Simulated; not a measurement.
# Bi2B3Br: from a guess to a relaxed structure, part 2 of 3

The task: take a trial cell of Bi2B3Br to zero force and stress.

DFT PBE, scalar-relativistic, plane waves, PAW.

**3. Rough relaxation on the coarse mesh**

input.yaml reads:

```yaml
crystal:
  lattice:
    - [5.01201123, 0.0, 0.0]
    - [-2.50600561, 4.34052905, 0.0]
    - [0.0, 0.0, 6.43892699]
  atoms:
    - { symbol: B, position: [0.5, 0.0, 0.5] }
    - { symbol: B, position: [0.0, 0.5, 0.5] }
    - { symbol: B, position: [0.5, 0.5, 0.5] }
    - { symbol: Bi, position: [0.0, 0.0, 0.81598051] }
    - { symbol: Bi, position: [0.0, 0.0, 0.18401949] }
    - { symbol: Br, position: [0.0, 0.0, 0.5] }
basis:
  ecutwfc: 420
kpoints:
  mp_grid: { grid: [6, 6, 4] }
hamiltonian:
  xc: pbe
scf:
  occupations: { method: gaussian, width: 0.1 }
  lower_state_search: "off"
output:
  forces: true
  stress: true
  eigenvalues: true
relax:
  adjacent_minimum: "off"
  f_tol: 0.04
  max_steps: 70
  cell: { stress_tol: 0.4 }
```

On the command line:

```console
$ dft run input.yaml --threads 1 --pin off --max-ram 2560MiB --backend cpu --events-out ev --progress --plain --runs-dir out
```

Standard output:

```text
Warning: RAYON_NUM_THREADS=1 ignored (pool sized by the plan → 1); use --threads N
Engine: dft, aarch64-unknown-linux-gnu
Pseudopotentials: kind: paw
Pseudopotential: B, paw, valence charge 3, recommended cutoff 420 eV (normal), B.paw
Pseudopotential: Bi, paw, valence charge 15, recommended cutoff 420 eV (normal), Bi.paw
Pseudopotential: Br, paw, valence charge 7, recommended cutoff 420 eV (normal), Br.paw
Functional definition: PBE
  parameter kappa = 0.804
  parameter beta = 0.06672455060314922
  exchange = pbe_x(kappa = kappa, mu = beta*pi^2/3)
  correlation = pbe_c(beta = beta)
Crystal: 6 atoms, lattice volume = 140.077 Å³
Basis set: ecut = 420 eV, 2751 PW (Γ), exchange–correlation on 72×72×90 points (8 copies of the dense FFT grid, shifted against one another)
Bands: 29, of which v1, the nominal top of the filled ones, is band 23 counted from 1 (22 counted from 0)
Symmetry: 24 space group operations
Space group: P6/mmm (ITA 191), of the structure as read, at distance tolerance 5.2e-5 Å
k-points: 21 of 144
Non-local potential: B, projectors of the file, l = 0: 2, l = 1: 2, l = 2: 1
Non-local potential: Bi, projectors of the file, l = 0: 2, l = 1: 2, l = 2: 2, l = 3: 2
Non-local potential: Br, projectors of the file, l = 0: 2, l = 1: 2, l = 2: 2
PAW form: soft (Blöchl's): semilocal exchange-correlation on the pseudo side does not see the compensation charge
PAW one-centre angular grid: B, 110 points (default); XC on 64 Gauss nodes
PAW one-centre angular grid: Bi, 590 points (default); XC on 64 Gauss nodes
PAW one-centre angular grid: Br, 110 points (default); XC on 64 Gauss nodes
Initial density: superposition of atomic densities (neutral atoms: chi_scale 0, normalization atom), corrected by the library's trained network
Initial wavefunctions: pseudopotential atomic-orbital guess
Functional: x = pbe(κ = 0.804, μ = 0.2195149727645171), c = pbe(β = 0.06672455060314922)
SCF iter   1: F=—  HF=-28018.052918 eV  |F-HF|=—  |Δ(HF+E_count)|=         —  Δρ=6.03e-3  dr2=8.53e-2  ethr=1.77e-3  ⟨swp⟩=7.2  Hψ=3198  notcnv=0
preconditioner: auto → Resta (q_TF=auto, 2.266 Å⁻¹)  ε∞=5.4  [insulator: Δε(μ)=0.218 eV  Ē_g=7.353 eV  σ=0.100 eV  W_gap=0.78  n_scr=22 (ndim 8)  ℏωp=15.4 eV  f_vac=0.077  D(μ)=0.71/eV (n_scr^D=0)  ε∞_Penn≈5.4]
SCF iter   2: F=—  HF=-28018.037892 eV  |F-HF|=—  |Δ(HF+E_count)|=   1.50e-2  Δρ=2.95e-3  dr2=1.43e-2  ethr=1.85e-4  ⟨swp⟩=2.0  Hψ=961  notcnv=0  defer=2
preconditioner: auto → LDOS  [insulator: Δε(μ)=0.233 eV  Ē_g=7.351 eV  σ=0.100 eV  W_gap=0.89  n_scr=22 (ndim 8)  ℏωp=15.4 eV  f_vac=0.079  D(μ)=0.91/eV (n_scr^D=2)  ε∞_Penn≈5.4  β→1.0]
SCF iter   3: F=—  HF=-28018.037872 eV  |F-HF|=—  |Δ(HF+E_count)|=   1.96e-5  Δρ=7.05e-4  dr2=2.20e-3  ethr=3.10e-5  ⟨swp⟩=2.0  Hψ=832  notcnv=0  defer=2
SCF iter   4: F=—  HF=-28018.037414 eV  |F-HF|=—  |Δ(HF+E_count)|=   4.59e-4  Δρ=1.78e-4  dr2=9.26e-5  ethr=4.79e-6  ⟨swp⟩=2.2  Hψ=1058  notcnv=0  defer=2
SCF iter   5: F=—  HF=-28018.037406 eV  |F-HF|=—  |Δ(HF+E_count)|=   7.93e-6  Δρ=2.96e-5  dr2=1.44e-6  ethr=2.01e-7  ⟨swp⟩=2.6  Hψ=1077  notcnv=0  defer=2
SCF iter   6: F=—  HF=-28018.037406 eV  |F-HF|=—  |Δ(HF+E_count)|=   5.63e-7  Δρ=9.05e-6  dr2=1.16e-7  ethr=2.17e-10  ⟨swp⟩=11.6  Hψ=3784  notcnv=0
SCF iter   7: F=-28018.037406 eV  HF=-28018.037406 eV  |F-HF|=3.85e-9  |Δ(HF+E_count)|=   3.33e-8  Δρ=2.25e-6  dr2=8.16e-9  ethr=2.17e-10  ⟨swp⟩=6.0  Hψ=2502  notcnv=0
SCF 1 converged in 7 iterations: F = -28018.037406 eV  dr2 = 8.16e-9
relax step   1: F+E_penalty+E_count = -28018.03740629 eV  Δ(F+E_penalty+E_count) = +0.000e0 eV  max|allowed force component| = 1.050e1 eV/Å  Δτ_max = 0.0000 Å  P = +40.302 GPa  Ω = 140.077 Å³  (7 SCF iters, dr2 threshold 1.00e-7 eV, accepted)
Crystal: 6 atoms, lattice volume = 146.658 Å³
Basis set: ecut = 420 eV, 2873 PW (Γ), exchange–correlation on 72×72×90 points (8 copies of the dense FFT grid, shifted against one another)
Initial density: handed on by an earlier stage of this run
Initial wavefunctions: those handed on with the density
iter 1 solved again at ethr=4.68e-4 eV; its pass at ethr=3.10e-3 eV (dr2=2.15e-1 eV) is discarded
SCF iter   1: F=—  HF=-28023.233240 eV  |F-HF|=—  |Δ(HF+E_count)|=         —  Δρ=9.60e-3  dr2=2.17e-1  ethr=4.68e-4  ⟨swp⟩=1.4  Hψ=3981  notcnv=0
preconditioner: auto → LDOS  [insulator: Δε(μ)=0.103 eV  Ē_g=7.183 eV  σ=0.100 eV  W_gap=0.51  n_scr=22 (ndim 8)  ℏωp=15.0 eV  f_vac=0.079  D(μ)=4.26/eV (n_scr^D=22)  ε∞_Penn≈5.4  β→1.0]
SCF iter   2: F=—  HF=-28023.186379 eV  |F-HF|=—  |Δ(HF+E_count)|=   4.69e-2  Δρ=2.31e-3  dr2=1.67e-2  ethr=4.68e-4  ⟨swp⟩=2.2  Hψ=994  notcnv=0
SCF iter   3: F=—  HF=-28023.183475 eV  |F-HF|=—  |Δ(HF+E_count)|=   2.90e-3  Δρ=8.96e-4  dr2=1.19e-3  ethr=3.62e-5  ⟨swp⟩=2.7  Hψ=1209  notcnv=0
SCF iter   4: F=—  HF=-28023.183120 eV  |F-HF|=—  |Δ(HF+E_count)|=   3.54e-4  Δρ=3.08e-4  dr2=2.44e-4  ethr=2.59e-6  ⟨swp⟩=2.3  Hψ=1122  notcnv=0
SCF iter   5: F=—  HF=-28023.182985 eV  |F-HF|=—  |Δ(HF+E_count)|=   1.35e-4  Δρ=6.75e-5  dr2=1.14e-5  ethr=5.31e-7  ⟨swp⟩=2.0  Hψ=1063  notcnv=0
SCF iter   6: F=—  HF=-28023.182985 eV  |F-HF|=—  |Δ(HF+E_count)|=   6.35e-8  Δρ=2.47e-5  dr2=1.01e-6  ethr=2.48e-8  ⟨swp⟩=2.0  Hψ=1070  notcnv=0
SCF iter   7: F=-28023.182985 eV  HF=-28023.182985 eV  |F-HF|=3.28e-8  |Δ(HF+E_count)|=   5.67e-8  Δρ=5.55e-6  dr2=3.10e-8  ethr=1.30e-9  ⟨swp⟩=8.9  Hψ=3099  notcnv=0
SCF 2 converged in 7 iterations: F = -28023.182985 eV  dr2 = 3.10e-8
relax step   2: F+E_penalty+E_count = -28023.18298539 eV  Δ(F+E_penalty+E_count) = -5.146e0 eV  max|allowed force component| = 1.280e0 eV/Å  Δτ_max = 0.0892 Å  P = +25.841 GPa  Ω = 146.658 Å³  energy of the carried Pulay correction = -2.521e-3 eV  (7 SCF iters, dr2 threshold 6.00e-7 eV, accepted)
Crystal: 6 atoms, lattice volume = 152.263 Å³
Basis set: ecut = 420 eV, 2969 PW (Γ), exchange–correlation on 72×72×90 points (8 copies of the dense FFT grid, shifted against one another)
iter 1 solved again at ethr=5.85e-5 eV; its pass at ethr=3.10e-3 eV (dr2=2.69e-2 eV) is discarded
SCF iter   1: F=—  HF=-28026.112557 eV  |F-HF|=—  |Δ(HF+E_count)|=         —  Δρ=3.51e-3  dr2=2.69e-2  ethr=5.85e-5  ⟨swp⟩=1.9  Hψ=3885  notcnv=0
preconditioner: auto → LDOS  [insulator: Δε(μ)=0.190 eV  Ē_g=6.932 eV  σ=0.100 eV  W_gap=0.74  n_scr=22 (ndim 8)  ℏωp=14.7 eV  f_vac=0.085  D(μ)=2.83/eV (n_scr^D=22)  ε∞_Penn≈5.5  β→1.0]
SCF iter   2: F=—  HF=-28026.109767 eV  |F-HF|=—  |Δ(HF+E_count)|=   2.79e-3  Δρ=2.77e-3  dr2=2.67e-2  ethr=5.85e-5  ⟨swp⟩=2.3  Hψ=1207  notcnv=0
SCF iter   3: F=—  HF=-28026.102120 eV  |F-HF|=—  |Δ(HF+E_count)|=   7.65e-3  Δρ=6.13e-4  dr2=1.24e-3  ethr=5.80e-5  ⟨swp⟩=2.0  Hψ=1164  notcnv=0
SCF iter   4: F=—  HF=-28026.101802 eV  |F-HF|=—  |Δ(HF+E_count)|=   3.18e-4  Δρ=1.02e-4  dr2=1.82e-5  ethr=2.70e-6  ⟨swp⟩=2.0  Hψ=1094  notcnv=0
SCF iter   5: F=—  HF=-28026.101737 eV  |F-HF|=—  |Δ(HF+E_count)|=   6.54e-5  Δρ=2.21e-5  dr2=6.43e-7  ethr=3.95e-8  ⟨swp⟩=3.0  Hψ=1220  notcnv=0
SCF iter   6: F=-28026.101737 eV  HF=-28026.101737 eV  |F-HF|=1.31e-8  |Δ(HF+E_count)|=   4.25e-7  Δρ=5.00e-6  dr2=3.75e-8  ethr=1.30e-9  ⟨swp⟩=7.6  Hψ=3011  notcnv=0
SCF 3 converged in 6 iterations: F = -28026.101737 eV  dr2 = 3.75e-8
relax step   3: F+E_penalty+E_count = -28026.10173701 eV  Δ(F+E_penalty+E_count) = -2.919e0 eV  max|allowed force component| = 1.872e0 eV/Å  Δτ_max = 0.0274 Å  P = +15.518 GPa  Ω = 152.263 Å³  energy of the carried Pulay correction = -4.579e-3 eV  (6 SCF iters, dr2 threshold 6.00e-7 eV, accepted)
[... from here on, the SCF cycles and remarks between the steps are left out ...]
relax step   4: F+E_penalty+E_count = -28027.97369989 eV  Δ(F+E_penalty+E_count) = -1.872e0 eV  max|allowed force component| = 6.987e-1 eV/Å  Δτ_max = 0.0138 Å  P = +8.343 GPa  Ω = 156.197 Å³  energy of the carried Pulay correction = -5.977e-3 eV  (6 SCF iters, dr2 threshold 6.00e-7 eV, accepted)
relax step   5: F+E_penalty+E_count = -28029.03570970 eV  Δ(F+E_penalty+E_count) = -1.062e0 eV  max|allowed force component| = 3.158e-1 eV/Å  Δτ_max = 0.0104 Å  P = +3.832 GPa  Ω = 157.709 Å³  energy of the carried Pulay correction = -6.505e-3 eV  (7 SCF iters, dr2 threshold 6.00e-7 eV, accepted)
relax step   6: F+E_penalty+E_count = -28029.92746368 eV  Δ(F+E_penalty+E_count) = -8.918e-1 eV  max|allowed force component| = 7.502e-1 eV/Å  Δτ_max = 0.0120 Å  P = +1.932 GPa  Ω = 151.719 Å³  energy of the carried Pulay correction = -4.383e-3 eV  (10 SCF iters, dr2 threshold 6.00e-7 eV, accepted)
relax step   7: F+E_penalty+E_count = -28030.71506546 eV  Δ(F+E_penalty+E_count) = -7.876e-1 eV  max|allowed force component| = 1.117e-1 eV/Å  Δτ_max = 0.0165 Å  P = +2.460 GPa  Ω = 140.742 Å³  energy of the carried Pulay correction = -2.599e-4 eV  (6 SCF iters, dr2 threshold 6.00e-7 eV, accepted)
relax step   8: F+E_penalty+E_count = -28030.85444767 eV  Δ(F+E_penalty+E_count) = -1.394e-1 eV  max|allowed force component| = 5.796e-2 eV/Å  Δτ_max = 0.0112 Å  P = +1.277 GPa  Ω = 136.543 Å³  energy of the carried Pulay correction = +1.403e-3 eV  (7 SCF iters, dr2 threshold 6.00e-7 eV, accepted)
relax step   9: F+E_penalty+E_count = -28030.89067146 eV  Δ(F+E_penalty+E_count) = -3.622e-2 eV  max|allowed force component| = 4.363e-3 eV/Å  Δτ_max = 0.0002 Å  P = -0.053 GPa  Ω = 141.391 Å³  energy of the carried Pulay correction = -5.125e-4 eV  (7 SCF iters, dr2 threshold 6.00e-7 eV, accepted)
relax step  10: F+E_penalty+E_count = -28030.89129239 eV  Δ(F+E_penalty+E_count) = -6.209e-4 eV  max|allowed force component| = 2.167e-2 eV/Å  Δτ_max = 0.0007 Å  P = +0.179 GPa  Ω = 141.496 Å³  energy of the carried Pulay correction = -5.532e-4 eV  (5 SCF iters, dr2 threshold 6.00e-7 eV, accepted)
relax step  11: F+E_penalty+E_count = -28030.89171202 eV  Δ(F+E_penalty+E_count) = -4.196e-4 eV  max|allowed force component| = 8.905e-3 eV/Å  Δτ_max = 0.0000 Å  P = +0.026 GPa  Ω = 141.631 Å³  energy of the carried Pulay correction = -6.057e-4 eV  (3 SCF iters, dr2 threshold 6.00e-7 eV, accepted)
relax step  12: F+E_penalty+E_count = -28031.23313727 eV  Δ(F+E_penalty+E_count) = -3.414e-1 eV  max|allowed force component| = 1.392e-1 eV/Å  Δτ_max = 0.0000 Å  P = +2.553 GPa  Ω = 141.631 Å³  stress off target by 7.25e0 GPa  SCF on the basis re-selected at this cell (its energy is not comparable with the rows above)  (7 SCF iters)
relax step  13: F+E_penalty+E_count = -28031.35643338 eV  Δ(F+E_penalty+E_count) = -1.233e-1 eV  max|allowed force component| = 3.347e-1 eV/Å  Δτ_max = 0.0076 Å  P = +1.363 GPa  Ω = 145.328 Å³  energy of the carried Pulay correction = -1.468e-3 eV  (5 SCF iters, dr2 threshold 6.00e-7 eV, accepted)
relax step  14: F+E_penalty+E_count = -28031.53723436 eV  Δ(F+E_penalty+E_count) = -1.808e-1 eV  max|allowed force component| = 4.957e-1 eV/Å  Δτ_max = 0.0303 Å  P = +0.940 GPa  Ω = 149.191 Å³  energy of the carried Pulay correction = -3.165e-3 eV  (7 SCF iters, dr2 threshold 6.00e-7 eV, accepted)
relax step  15: F+E_penalty+E_count = -28031.70930988 eV  Δ(F+E_penalty+E_count) = -1.721e-1 eV  max|allowed force component| = 1.704e-1 eV/Å  Δτ_max = 0.0333 Å  P = +0.188 GPa  Ω = 151.512 Å³  energy of the carried Pulay correction = -4.239e-3 eV  (7 SCF iters, dr2 threshold 6.00e-7 eV, accepted)
relax step  16: F+E_penalty+E_count = -28031.84098795 eV  Δ(F+E_penalty+E_count) = -1.317e-1 eV  max|allowed force component| = 1.421e-1 eV/Å  Δτ_max = 0.0279 Å  P = +0.433 GPa  Ω = 149.638 Å³  energy of the carried Pulay correction = -3.127e-3 eV  (8 SCF iters, dr2 threshold 6.00e-7 eV, accepted)
relax step  17: F+E_penalty+E_count = -28031.91777720 eV  Δ(F+E_penalty+E_count) = -7.679e-2 eV  max|allowed force component| = 4.459e-2 eV/Å  Δτ_max = 0.0123 Å  P = +0.759 GPa  Ω = 147.319 Å³  energy of the carried Pulay correction = -1.857e-3 eV  (8 SCF iters, dr2 threshold 6.00e-7 eV, accepted)
relax step  18: F+E_penalty+E_count = -28031.92524633 eV  Δ(F+E_penalty+E_count) = -7.469e-3 eV  max|allowed force component| = 2.201e-1 eV/Å  Δτ_max = 0.0103 Å  P = -0.359 GPa  Ω = 152.913 Å³  energy of the carried Pulay correction = -4.604e-3 eV  (7 SCF iters, dr2 threshold 6.00e-7 eV, accepted)
relax step  19: F+E_penalty+E_count = -28031.93190151 eV  Δ(F+E_penalty+E_count) = -6.655e-3 eV  max|allowed force component| = 2.209e-2 eV/Å  Δτ_max = 0.0047 Å  P = -0.048 GPa  Ω = 151.973 Å³  energy of the carried Pulay correction = -4.122e-3 eV  (6 SCF iters, dr2 threshold 6.00e-7 eV, accepted)
relax step  20: F+E_penalty+E_count = -28031.97220860 eV  Δ(F+E_penalty+E_count) = -4.031e-2 eV  max|allowed force component| = 8.598e-3 eV/Å  Δτ_max = 0.0000 Å  P = +0.266 GPa  Ω = 151.973 Å³  stress off target by 9.29e-1 GPa  SCF on the basis re-selected at this cell (its energy is not comparable with the rows above)  (6 SCF iters)
relax step  21: F+E_penalty+E_count = -28031.98379921 eV  Δ(F+E_penalty+E_count) = -1.159e-2 eV  max|allowed force component| = 1.446e-2 eV/Å  Δτ_max = 0.0191 Å  P = +0.172 GPa  Ω = 154.775 Å³  energy of the carried Pulay correction = -1.133e-3 eV  (7 SCF iters, dr2 threshold 6.00e-7 eV, accepted)
relax step  22: F+E_penalty+E_count = -28031.98446186 eV  Δ(F+E_penalty+E_count) = -6.627e-4 eV  max|allowed force component| = 1.195e-2 eV/Å  Δτ_max = 0.0085 Å  P = -0.038 GPa  Ω = 157.077 Å³  energy of the carried Pulay correction = -2.078e-3 eV  (7 SCF iters, accepted)
iter 1 solved again at ethr=1.33e-7 eV; its pass at ethr=3.10e-3 eV (dr2=6.13e-5 eV) is discarded
SCF iter   1: F=—  HF=-28031.985199 eV  |F-HF|=—  |Δ(HF+E_count)|=         —  Δρ=2.00e-4  dr2=2.64e-6  ethr=1.33e-7  ⟨swp⟩=4.1  Hψ=4981  notcnv=0
preconditioner: auto → Kerker (q_TF=auto, 2.223 Å⁻¹)  [metal: Δε(μ)=0.087 eV  Ē_g=7.363 eV  σ=0.100 eV  W_gap=0.45  n_scr=36 (ndim 8)  ℏωp=14.5 eV  f_vac=0.000  D(μ)=5.65/eV (n_scr^D=50)]
SCF iter   2: F=—  HF=-28031.986259 eV  |F-HF|=—  |Δ(HF+E_count)|=   1.06e-3  Δρ=1.01e-4  dr2=5.37e-7  ethr=5.75e-9  ⟨swp⟩=2.0  Hψ=866  notcnv=0
SCF iter   3: F=—  HF=-28031.986593 eV  |F-HF|=—  |Δ(HF+E_count)|=   3.34e-4  Δρ=2.61e-5  dr2=4.94e-8  ethr=1.17e-9  ⟨swp⟩=2.0  Hψ=862  notcnv=0
SCF iter   4: F=—  HF=-28031.986616 eV  |F-HF|=—  |Δ(HF+E_count)|=   2.30e-5  Δρ=1.05e-6  dr2=8.37e-9  ethr=1.07e-10  ⟨swp⟩=2.0  Hψ=869  notcnv=0
SCF iter   5: F=-28031.986616 eV  HF=-28031.986616 eV  |F-HF|=2.69e-10  |Δ(HF+E_count)|=   1.90e-9  Δρ=2.79e-7  dr2=7.36e-10  ethr=8.35e-12  ⟨swp⟩=6.9  Hψ=2460  notcnv=0
SCF 23 converged in 5 iterations: F = -28031.986616 eV  dr2 = 7.36e-10
relax step  23: F+E_penalty+E_count = -28031.98661557 eV  Δ(F+E_penalty+E_count) = -2.154e-3 eV  max|allowed force component| = 1.195e-2 eV/Å  Δτ_max = 0.0000 Å  P = -0.042 GPa  Ω = 157.077 Å³  stress off target by 8.27e-2 GPa  SCF on the basis re-selected at this cell (its energy is not comparable with the rows above)  (5 SCF iters)
basis re-selected at this cell: Δ(F+E_penalty+E_count) = -2.154e-3 eV, ΔP = -0.004 GPa vs the last step (what re-selecting the basis moved, of the pressure what is left beyond the Pulay correction that the steps carried, after the strain that the cell walked since its last selection, with what the two solves' SCF thresholds leave and, on support functions, any second-order correction that the steps lacked; it is no measure of the basis error at this ecutwfc). This SCF's stress stands 8.27e-2 GPa from its target on what of the cell is left free (relax.cell.stress_tol is 4.00e-1 GPa) and its largest allowed force component is 1.20e-2 eV/Å (relax.f_tol is 4.00e-2 eV/Å): within both
SCF converged after 5 iterations
Free energy (F): -28031.986616 eV
Harris-Foulkes:  -28031.986616 eV  (|F-HF|=2.69e-10)
Internal energy: -28031.958364 eV  (E = F + TS)
E sigma→0 (E₀):  -28031.972490 eV
Entropy (-TS):   -0.028252 eV (-4.709 meV/atom)
Fermi energy:    5.797414 eV
--- Per-component energies (eV) ---
  E_band       = -359.445427
  E_kinetic    = 865.406525
  E_local      = -4052.544016  (includes V_loc(G=0)·N_el)
  E_nonlocal   = 1229.098877
  E_hartree    = 1342.919429
  E_xc         = -654.335088
  E_vxc        = -494.849746  (∫ρ·V_xc dr)
  E_paw        = -23809.331832  (= ΣΔE_a)
  E_vpaw       = -592.395634  (= ΣTr[D̂ρ^β])
  E_aug_tail   = -0.000881  (compensation charges beyond the density's cutoff)
  E_ewald      = -2953.171378
  E_smearing   = -0.028252  (= −TS)
  E_closure    = 0.000000  (closes the sum)
  Σ components = -28031.986616   (vs F -28031.986616, Δ=0.00e0)
--- Forces (eV/Å), atoms counted from 1 ---
  atom   1  B      0.00000000     0.00000000     0.00000000
  atom   2  B      0.00000000    -0.00000000     0.00000000
  atom   3  B     -0.00000000    -0.00000000     0.00000000
  atom   4  Bi     0.00000000     0.00000000     0.01195216
  atom   5  Bi    -0.00000000    -0.00000000    -0.01195216
  atom   6  Br    -0.00000000    -0.00000000     0.00000000
  max |Σ_I F_I| component: 1.73e-18 eV/Å
--- Stress (GPa, compression-positive) ---
       -0.082727      -0.000000      -0.000000
        0.000000      -0.082727      -0.000000
       -0.000000      -0.000000       0.038661
  P = ⅓ Tr σ = -0.0423 GPa (-0.423 kbar)
--- Band table (eV; the first three rows and the last of 21) ---
  k-point 0: bands = ["-16.9695", "-16.8646", "-16.8646", "-16.8525", "-16.8525", "-16.8488", "-16.8488", "-16.7401", "-16.7401", "-16.6507", "-14.3232", "-5.5936", "-4.3684", "-4.3684", "-4.0830", "-1.6647", "-1.4564", "0.0427", "3.0797", "3.0797", "3.3837", "6.1911", "7.3588", "7.3588", "8.0557", "8.7222", "8.7222", "9.1324", "9.1324"]
  k-point 1: bands = ["-16.9695", "-16.8646", "-16.8646", "-16.8525", "-16.8525", "-16.8488", "-16.8488", "-16.7401", "-16.7401", "-16.6508", "-14.3232", "-5.5999", "-4.3684", "-4.3684", "-4.0585", "-1.6636", "-1.5079", "0.0427", "3.0797", "3.0797", "3.5509", "6.2099", "7.3527", "7.3527", "7.4249", "8.7374", "8.7374", "9.1323", "9.1323"]
  k-point 2: bands = ["-16.9694", "-16.8646", "-16.8646", "-16.8525", "-16.8525", "-16.8487", "-16.8487", "-16.7401", "-16.7401", "-16.6509", "-14.3231", "-5.6061", "-4.3683", "-4.3683", "-4.0335", "-1.6614", "-1.5600", "0.0427", "3.0797", "3.0797", "3.7394", "6.2548", "6.9047", "7.3467", "7.3467", "8.7527", "8.7527", "9.1323", "9.1323"]
  k-point 20: bands = ["-16.9580", "-16.8562", "-16.8562", "-16.8518", "-16.8518", "-16.8405", "-16.8405", "-16.7450", "-16.7450", "-16.6353", "-13.8985", "-6.3817", "-6.3817", "-4.8080", "-3.2298", "-0.1933", "1.1793", "1.1793", "3.7285", "3.7285", "4.5724", "4.5724", "4.7965", "4.8123", "5.3859", "5.3859", "8.4736", "10.1642", "10.6044"]
--- Relaxed structure (20 steps of the walk, 20 accepted, 3 SCFs on fresh bases) ---
  F+E_penalty+E_count = -28031.98661557 eV   max|allowed force component| = 1.195e-2 eV/Å   (the final SCF, on the basis selected at the relaxed cell)
  cell:  # Å, volume = 157.0771 Å³
    - [4.143281472365376, -2.386391893429282e-9, 4.336207850028863e-17]
    - [-2.071640734116012, 3.5881870112910033, -2.1681039228515247e-17]
    - [5.570722904651891e-17, -1.3650255746431218e-32, 10.565580116715571]
  atoms:
    - { symbol: B, position: [0.5, -4.470989332261669e-27, 0.5] }
    - { symbol: B, position: [2.1032977906953265e-17, 0.5, 0.5] }
    - { symbol: B, position: [0.5, 0.49999999999999994, 0.5] }
    - { symbol: Bi, position: [1.0309695412190643e-18, 6.856657693525146e-28, 0.8593501073301201] }
    - { symbol: Bi, position: [-1.0309695412190627e-18, -6.856660295883614e-28, 0.14064989266987984] }
    - { symbol: Br, position: [-2.311115933264683e-33, -1.696357196282956e-34, 0.5] }
```

Run time: 1.9 min. Hardware: 1 thread of Arm Neoverse V2, shared host; peak memory 0.43 GiB.

The steps of the relaxation:

| step | energy from step 1 (eV/cell) | largest force component (eV/Å) | pressure (GPa) | volume (Å³) |
| --- | --- | --- | --- | --- |
| 1 | 0.0000 | 10.4985 | 40.30 | 140.08 |
| 2 | -5.1456 | 1.2804 | 25.84 | 146.66 |
| 3 | -8.0643 | 1.8719 | 15.52 | 152.26 |
| 4 | -9.9363 | 0.6987 | 8.34 | 156.20 |
| 5 | -10.9983 | 0.3158 | 3.83 | 157.71 |
| 6 | -11.8901 | 0.7502 | 1.93 | 151.72 |
| 7 | -12.6777 | 0.1117 | 2.46 | 140.74 |
| 8 | -12.8170 | 0.0580 | 1.28 | 136.54 |
| 9 | -12.8533 | 0.0044 | -0.05 | 141.39 |
| 10 | -12.8539 | 0.0217 | 0.18 | 141.50 |
| 11 | -12.8543 | 0.0089 | 0.03 | 141.63 |
| 12 | -13.1957 | 0.1392 | 2.55 | 141.63 |
| 13 | -13.3190 | 0.3347 | 1.36 | 145.33 |
| 14 | -13.4998 | 0.4957 | 0.94 | 149.19 |
| 15 | -13.6719 | 0.1704 | 0.19 | 151.51 |
| 16 | -13.8036 | 0.1421 | 0.43 | 149.64 |
| 17 | -13.8804 | 0.0446 | 0.76 | 147.32 |
| 18 | -13.8878 | 0.2201 | -0.36 | 152.91 |
| 19 | -13.8945 | 0.0221 | -0.05 | 151.97 |
| 20 | -13.9348 | 0.0086 | 0.27 | 151.97 |
| 21 | -13.9464 | 0.0145 | 0.17 | 154.78 |
| 22 | -13.9471 | 0.0120 | -0.04 | 157.08 |
| 23 | -13.9492 | 0.0120 | -0.04 | 157.08 |

Step 1 is the start. Steps 12, 20, 23 each repeat the geometry before them on a plane-wave basis chosen anew, so the energy can jump there without any move.

|  | before | after | change |
| --- | --- | --- | --- |
| a (Å) | 5.012 | 4.143 | -17.3 % |
| b (Å) | 5.012 | 4.143 | -17.3 % |
| c (Å) | 6.439 | 10.566 | +64.1 % |
| volume (Å³/atom) | 23.35 | 26.18 | +12.1 % |
| shortest distance (Å) | 2.035 | 2.072 | +1.8 % |
| space group (0.01 Å) | P6/mmm | P6/mmm | same |

The end holds layers, chains or molecules that no bond joins, and this functional has no dispersion term, so the space between them comes out too large.

The run keeps the 24 symmetry operations of the start, so it could not have lowered the symmetry.

[end of part 2 of 3]
